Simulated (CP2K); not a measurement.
**CH5BFNOSi (SMILES [H]/N=C(/BO)[SiH2]F) at AM1**

Aim: the vertical ionisation energy of CH5BFNOSi at AM1, from 2 runs. Input form: an ASE script.

The calculation is run with CP2K 2026.2.

3 further runs of the same task are left out: 3 set aside as unsound or not needed.

## (1) The molecule

CH5BFNOSi has 11 atoms, charge 0, and is taken as a singlet. SMILES: `[H]/N=C(/BO)[SiH2]F`. The shape comes from a force field and isn't a relaxed structure. This is one conformer, not always the lowest.

Bond lengths: N1–C2 1.336 Å, C2–B3 1.576 Å, B3–O4 1.496 Å, C2–Si5 1.861 Å, Si5–F6 1.712 Å, N1–H7 1.045 Å, B3–H8 1.112 Å, O4–H9 1.040 Å, Si5–H10 1.446 Å, Si5–H11 1.459 Å. Some angles: N1–C2–B3 120.0°, N1–C2–Si5 121.6°, B3–C2–Si5 118.5°, C2–B3–O4 115.4°, C2–Si5–F6 108.6°, C2–N1–H7 118.8°, C2–B3–H8 120.1°, O4–B3–H8 124.5°, B3–O4–H9 104.3°, C2–Si5–H10 109.1°.

## (2) Energy and forces at AM1

File molecule.xyz:

```xyz
11

N      1.629000    -0.112500     0.516700
C      0.368100    -0.124500     0.074300
B     -0.737500    -0.918700     0.869300
O     -0.260000    -1.625300     2.098200
Si    -0.133100     0.795000    -1.464100
F     -0.640700     2.368400    -1.019200
H      2.333900     0.470700     0.011800
H     -1.785000    -0.939600     0.497200
H     -0.468200    -0.962000     2.872300
H      1.008000     0.897700    -2.346000
H     -1.249200     0.093700    -2.090000
```

File job.py:

```python
import numpy as np
from ase.io import read
from ase.calculators.cp2k import CP2K

atoms = read("molecule.xyz")
atoms.set_cell([12.1, 12.0, 13.2])
atoms.center()
cp2k_input = """
&FORCE_EVAL
   METHOD QUICKSTEP
   &DFT
      CHARGE 0
      MULTIPLICITY 1
      &QS
         METHOD AM1
         EPS_DEFAULT 1.0E-10
         &SE
            &COULOMB
               CUTOFF [angstrom] 50
               RC_RANGE [angstrom] 0
            &END COULOMB
            &EXCHANGE
               CUTOFF [angstrom] 50
               RC_RANGE [angstrom] 0
            &END EXCHANGE
         &END SE
      &END QS
      &POISSON
         PERIODIC NONE
         POISSON_SOLVER ANALYTIC
      &END POISSON
      &SCF
         SCF_GUESS ATOMIC
         EPS_SCF 1.0E-07
         MAX_SCF 80
         &DIAGONALIZATION
            ALGORITHM STANDARD
         &END DIAGONALIZATION
         &MIXING
            METHOD DIRECT_P_MIXING
            ALPHA 0.4
         &END MIXING
      &END SCF
      &PRINT
         &MOMENTS
            PERIODIC F
            REFERENCE COM
            MAX_MOMENT 1
         &END MOMENTS
         &MO ON
            ENERGIES T
            OCCUPATION_NUMBERS T
            NDIGITS 6
            &EACH
               QS_SCF 0
            &END EACH
            ADD_LAST NUMERIC
         &END MO
         &HIRSHFELD OFF
         &END HIRSHFELD
      &END PRINT
   &END DFT
   &SUBSYS
   &END SUBSYS
&END FORCE_EVAL
"""
calc = CP2K(command="cp2k.psmp -s", label="gas", inp=cp2k_input, basis_set=None, basis_set_file=None, potential_file=None, pseudo_potential=None, xc=None, cutoff=None, max_scf=None, charge=None, uks=False,
            force_eval_method=None, print_level="LOW", poisson_solver=None, stress_tensor=False)
atoms.calc = calc
print("E / eV:", round(atoms.get_potential_energy(), 6))
forces = atoms.get_forces()
print(np.array2string(forces, precision=5, suppress_small=True))
print("largest force / (eV/A): %.4f" % np.linalg.norm(forces, axis=1).max())
```

Run with:

```bash
$ OMP_NUM_THREADS=1 python job.py
```

What it wrote:

```text
E / eV: -1363.930186
[[-3.71267  0.34203 -1.42129]
 [ 4.34009  0.44291  0.83739]
 [ 5.30466 -0.7026   3.53309]
 [-2.0163   3.23592 -0.7896 ]
 [-1.36786  2.90395  1.89175]
 [ 1.09249 -3.36216 -1.0137 ]
 [-1.49729 -0.86169  0.34325]
 [-2.82949 -0.26771 -0.7309 ]
 [ 0.49015 -1.75509 -2.48655]
 [ 0.10278 -0.02581 -0.10783]
 [ 0.09345  0.05026 -0.0556 ]]
largest force / (eV/A): 6.4122
```

gas.out, shortened:

```text
CP2K| version string:                                       CP2K version 2026.2
[...]
 GLOBAL| Method name                                                        CP2K
[...]
 GLOBAL| Run type                                                   ENERGY_FORCE
[...]
 *** WARNING in qs_kind_types.F:2264 :: Information provided in the input ***
 *** file regarding BASIS for KIND <N> will be ignored!                   ***
 *** WARNING in qs_kind_types.F:2264 :: Information provided in the input ***
 *** file regarding BASIS for KIND <C> will be ignored!                   ***
[...]
 *** WARNING in qs_kind_types.F:2264 :: Information provided in the input ***
 *** file regarding BASIS for KIND <O> will be ignored!                   ***
 *** WARNING in qs_kind_types.F:2264 :: Information provided in the input ***
[... 2 lines left out ...]
 *** WARNING in qs_kind_types.F:2264 :: Information provided in the input ***
[... 2 lines left out ...]
 *** WARNING in qs_kind_types.F:2264 :: Information provided in the input ***
[... 54 lines left out ...]
  Step     Update method      Time    Convergence         Total energy    Change
[...]
  *** SCF run converged in    22 steps ***
[...]
 SE_DIPOLE| Moment [Debye]          0.77089608      -0.70199442       1.48618236
 SE_DIPOLE| Derivative [a.u.]       0.00000000       0.00000000       0.00000000
 ENERGY| Total FORCE_EVAL ( QS ) energy [hartree]            -50.123514239810206
[...]
```

Run time: 2.1 s. Hardware: 1 thread of Intel Xeon Platinum 8488C (Sapphire Rapids), shared host; peak memory 0.18 GiB.

## (3) The doublet cation

molecule.xyz is that of step 2.

File run.py:

```python
import numpy as np
from ase.io import read
from ase.calculators.cp2k import CP2K

atoms = read("molecule.xyz")
atoms.set_cell([12.1, 12.0, 13.2])
atoms.center()
inp = """
&FORCE_EVAL
  METHOD QS
  &DFT
    CHARGE 1
    MULTIPLICITY 2
    UKS T
    # Quickstep
    &QS
      METHOD AM1
      EPS_DEFAULT 1.0E-10
      &SE
        &COULOMB
          CUTOFF [angstrom] 50
          RC_RANGE [angstrom] 0
        &END COULOMB
        &EXCHANGE
          CUTOFF [angstrom] 50
          RC_RANGE [angstrom] 0
        &END EXCHANGE
      &END SE
    &END QS
    &POISSON
      PERIODIC NONE
      POISSON_SOLVER ANALYTIC
    &END POISSON
    &SCF
      SCF_GUESS ATOMIC
      EPS_SCF 1.0E-07
      MAX_SCF 80
      &DIAGONALIZATION
        ALGORITHM STANDARD
      &END DIAGONALIZATION
      &MIXING
        METHOD DIRECT_P_MIXING
        ALPHA 0.4
      &END MIXING
    &END SCF
    # extra output
    &PRINT
      &MOMENTS
        PERIODIC F
        REFERENCE COM
        MAX_MOMENT 1
      &END MOMENTS
      &MO ON
        ENERGIES T
        OCCUPATION_NUMBERS T
        NDIGITS 6
        &EACH
          QS_SCF 0
        &END EACH
        ADD_LAST NUMERIC
      &END MO
      &HIRSHFELD OFF
      &END HIRSHFELD
    &END PRINT
  &END DFT
  &SUBSYS
  &END SUBSYS
&END FORCE_EVAL
"""
calculator = CP2K(command="cp2k.psmp -s", label="qs", inp=inp, basis_set=None, basis_set_file=None, potential_file=None, pseudo_potential=None, xc=None, cutoff=None, max_scf=None, charge=None, uks=False,
            force_eval_method=None, print_level="LOW", poisson_solver=None, stress_tensor=False)
atoms.calc = calculator
print("E / eV:", round(atoms.get_potential_energy(), 6))
forces = atoms.get_forces()
print(np.array2string(forces, precision=5, suppress_small=True))
print("largest force / (eV/A): %.4f" % np.linalg.norm(forces, axis=1).max())
```

Run with:

```bash
$ OMP_NUM_THREADS=1 python run.py
```

What it wrote:

```text
E / eV: -1354.620397
[[-6.55945  1.83216 -4.76089]
 [ 7.57124 -0.53985  3.45374]
 [ 3.33182 -2.26936  5.2814 ]
 [-1.69098  3.98127 -2.0386 ]
 [-2.07492  4.49762  0.10626]
 [ 1.38715 -4.06713 -0.86042]
 [ 0.08829 -1.24867  1.58909]
 [-2.75345 -0.12518 -1.01227]
 [ 0.3653  -1.74139 -2.10062]
 [ 0.20339 -0.16147  0.13967]
 [ 0.13161 -0.158    0.20265]]
largest force / (eV/A): 8.3393
```

qs.out, shortened:

```text
CP2K| version string:                                       CP2K version 2026.2
[...]
 GLOBAL| Method name                                                        CP2K
[...]
 GLOBAL| Run type                                                   ENERGY_FORCE
[...]
 *** WARNING in qs_kind_types.F:2264 :: Information provided in the input ***
 *** file regarding BASIS for KIND <N> will be ignored!                   ***
 *** WARNING in qs_kind_types.F:2264 :: Information provided in the input ***
 *** file regarding BASIS for KIND <C> will be ignored!                   ***
[...]
 *** WARNING in qs_kind_types.F:2264 :: Information provided in the input ***
 *** file regarding BASIS for KIND <O> will be ignored!                   ***
 *** WARNING in qs_kind_types.F:2264 :: Information provided in the input ***
[... 2 lines left out ...]
 *** WARNING in qs_kind_types.F:2264 :: Information provided in the input ***
[... 2 lines left out ...]
 *** WARNING in qs_kind_types.F:2264 :: Information provided in the input ***
[... 62 lines left out ...]
  Step     Update method      Time    Convergence         Total energy    Change
[...]
  *** SCF run converged in    49 steps ***
[...]
 SE_DIPOLE| Moment [Debye]         -2.29623713       0.71590634       0.20261802
 SE_DIPOLE| Derivative [a.u.]       0.00000000       0.00000000       0.00000000
 ENERGY| Total FORCE_EVAL ( QS ) energy [hartree]            -49.781385782154643
[...]
```

It took 2.1 s on 1 thread of Intel Xeon Platinum 8488C (Sapphire Rapids), shared host; peak memory 0.19 GiB.

## (4) Results

At AM1:

```
                                          quantity            value
                   singlet CH5BFNOSi: total energy     -50.12351 Eh
                  singlet CH5BFNOSi: dipole moment           1.82 D
                    singlet CH5BFNOSi: HOMO energy         -9.91 eV
              singlet CH5BFNOSi: heat of formation  -115.8 kcal/mol
                      doublet cation: total energy     -49.78139 Eh
doublet cation: HOMO energy (highest over α and β)        -16.19 eV
                 doublet cation: heat of formation    98.9 kcal/mol
vertical ionisation energy (to the doublet cation)         9.310 eV
```

What this shows: Removing an electron at fixed nuclei costs 9.31 eV (215 kcal/mol).
